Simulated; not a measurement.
# CaF2: the cost of one run

Method: DFT PBEsol, scalar-relativistic, plane waves, PAW.

1 further run of the same task is left out (it didn't finish).

## (1) The starting structure

The structure is tetragonal, space group P4/mmm (No. 123). Conventional cell: a = 3.750 Å, b = 3.750 Å, c = 3.023 Å, α = 90.00°, β = 90.00°, γ = 90.00°. Ca (site symmetry 4/mmm) is surrounded by 8 F at 2.41 Å. Around F (site symmetry mmm) lie 4 Ca at 2.41 Å.

Structure file:

```cif
data_structure
_symmetry_space_group_name_H-M 'P4/mmm'
_symmetry_Int_Tables_number 123
_cell_length_a 3.7496
_cell_length_b 3.7496
_cell_length_c 3.0229
_cell_angle_alpha 90.000
_cell_angle_beta 90.000
_cell_angle_gamma 90.000
_cell_volume 42.50
loop_
_atom_site_label
_atom_site_type_symbol
_atom_site_symmetry_multiplicity
_atom_site_Wyckoff_symbol
_atom_site_fract_x
_atom_site_fract_y
_atom_site_fract_z
_atom_site_occupancy
Ca1 Ca 1 b 0.00000 0.00000 0.50000 1
F1 F 2 f 0.00000 0.50000 0.00000 1
```

The structure comes from the Materials Project (structure only).

## (2) Probe: one point at the start

Contents of input.yaml:

```yaml
crystal:
  lattice:
    - [3.749573, 0.0, 0.0]
    - [0.0, 3.749573, 0.0]
    - [0.0, 0.0, 3.022894]
  atoms:
    - { symbol: Ca, position: [0.0, 0.0, 0.5] }
    - { symbol: F, position: [0.0, 0.5, 0.0] }
    - { symbol: F, position: [0.5, 0.0, 0.0] }
basis:
  ecutwfc: 420
kpoints:
  mp_grid: { grid: [6, 6, 6] }
hamiltonian:
  xc: pbesol
scf:
  occupations: { method: gaussian, width: 0.1 }
output:
  forces: true
  stress: true
  eigenvalues: true
```

On the command line:

```sh
$ dft run input.yaml --threads 1 --pin off --max-ram 1228MiB --backend cpu --events-out ev --progress --plain --runs-dir out
```

Q: Estimate wall time and peak memory on 1 thread of an Arm CPU, shared host.

About 2 s, with a peak of 0.28 GiB.
